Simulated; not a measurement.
# CsW3: one candidate structure, part 4 of 4

Aim: relax CsW3 from this start, AlF3 type (R-3c, No. 167), and see where it ends.

DFT PBE, scalar-relativistic, plane waves, PAW. Earlier steps stand in the parts before.

### 5 Variant: lower_state_search off, dr2_threshold 1.0e-09

Contents of input.yaml:

```yaml
crystal:
  lattice:
    - [3.4699070642, 2.0033517776, 4.3471419076]
    - [-3.4699070642, 2.0033517776, 4.3471419076]
    - [0.0, -4.0067035552, 4.3471419076]
  atoms:
    - { symbol: Cs, position: [0.5, 0.5, 0.5] }
    - { symbol: Cs, position: [0.0, 0.0, 0.0] }
    - { symbol: W, position: [0.9547952746, 0.5452047254, 0.75] }
    - { symbol: W, position: [0.75, 0.9547952746, 0.5452047254] }
    - { symbol: W, position: [0.5452047254, 0.75, 0.9547952746] }
    - { symbol: W, position: [0.0452047254, 0.4547952746, 0.25] }
    - { symbol: W, position: [0.25, 0.0452047254, 0.4547952746] }
    - { symbol: W, position: [0.4547952746, 0.25, 0.0452047254] }
basis:
  ecutwfc: 420
kpoints:
  mp_grid: { grid: [6, 6, 6] }
hamiltonian:
  xc: pbe
scf:
  occupations: { method: gaussian, width: 0.1 }
  lower_state_search: "off"
  convergence: { dr2_threshold: 1.0e-09 }
output:
  forces: true
  eigenvalues: true
  stress: true
```

Started as:

```
$ dft run input.yaml --threads 1 --pin off --max-ram 2560MiB --backend cpu --events-out ev --progress --plain --runs-dir out
```

The log of the run, cut to the lines that bear on the results:

```text
Warning: output.stress: scf.convergence.dr2_threshold = 1e-9 eV is looser than the 8e-10 eV advised for a printed stress (1e-10 eV for each atom of the cell: 8). What an SCF threshold leaves in a stress goes as its square root, and in the free energy as the threshold itself, and one [...]
Warning: RAYON_NUM_THREADS=1 ignored (pool sized by the plan → 1); use --threads N
[...]
Pseudopotentials: kind: paw
Pseudopotential: Cs, paw, valence charge 9, recommended cutoff 420 eV (normal), Cs.paw
Pseudopotential: W, paw, valence charge 14, recommended cutoff 420 eV (normal), W.paw
[...]
  atom   2  Cs     0.00000000     0.00000000     0.00000000
  atom   3  W     -0.00104437     0.00000000     0.00000000
  atom   4  W      0.00052218    -0.00090445    -0.00000000
  atom   5  W      0.00052218     0.00090445     0.00000000
  atom   6  W      0.00104437    -0.00000000    -0.00000000
  atom   7  W     -0.00052218     0.00090445     0.00000000
  atom   8  W     -0.00052218    -0.00090445     0.00000000
[...]
--- Stress (GPa, compression-positive) ---
       -0.018717       0.000000       0.000000
        0.000000      -0.018717       0.000000
        0.000000       0.000000      -0.003648
  P = ⅓ Tr σ = -0.0137 GPa (-0.137 kbar)
--- Band table (eV; the first three rows and the last of 32) ---
[...]
```

Wall time 24 s (1 thread of Arm Neoverse V2, shared host); peak memory 0.56 GiB.

| run | ending | energy change | pressure (GPa) | gap (eV) | force (eV/Å) | cycles | time |
| --- | --- | --- | --- | --- | --- | --- | --- |
| step 4 | converged | 0 | 0.0 | 0.00 | 0.00 | - | 2.6 min |
| variant | converged | 0.0 meV/atom | 0.0 | 0.00 | 0.00 | 8 | 24 s |

The changed input (search for lower states and convergence setting) leaves the energy the same to the digits printed.

### 6 Results

This closing draws on all 4 parts.

Formation energies count from the elements, computed with the same settings in runs not shown here.

Rows marked E are candidates relaxed earlier by the same steps.

| candidate | start | space group at the end | atoms | volume (Å³/atom) | energy above the lowest (meV/atom) | gap on the mesh (eV) | formation energy (eV/atom) |
| --- | --- | --- | --- | --- | --- | --- | --- |
| A | AlF3 type (R-3c, No. 167) | R-3c | 8 | 22.66 | 0.0 | 0.00 | +2.109 |
| E1 | A15 type (Pm-3n, No. 223) | Pm-3n | 8 | 19.00 | 382.5 | 0.00 | +2.491 |

In words: The lowest is A, in R-3c; E1 follows 382 meV/atom higher. The ranking holds among these candidates alone. The lowest formation energy here, +2.11 eV/atom, is positive, so the elements lie lower than the structures tried; another structure of the compound can lie lower. Spin-orbit coupling is left out for W.
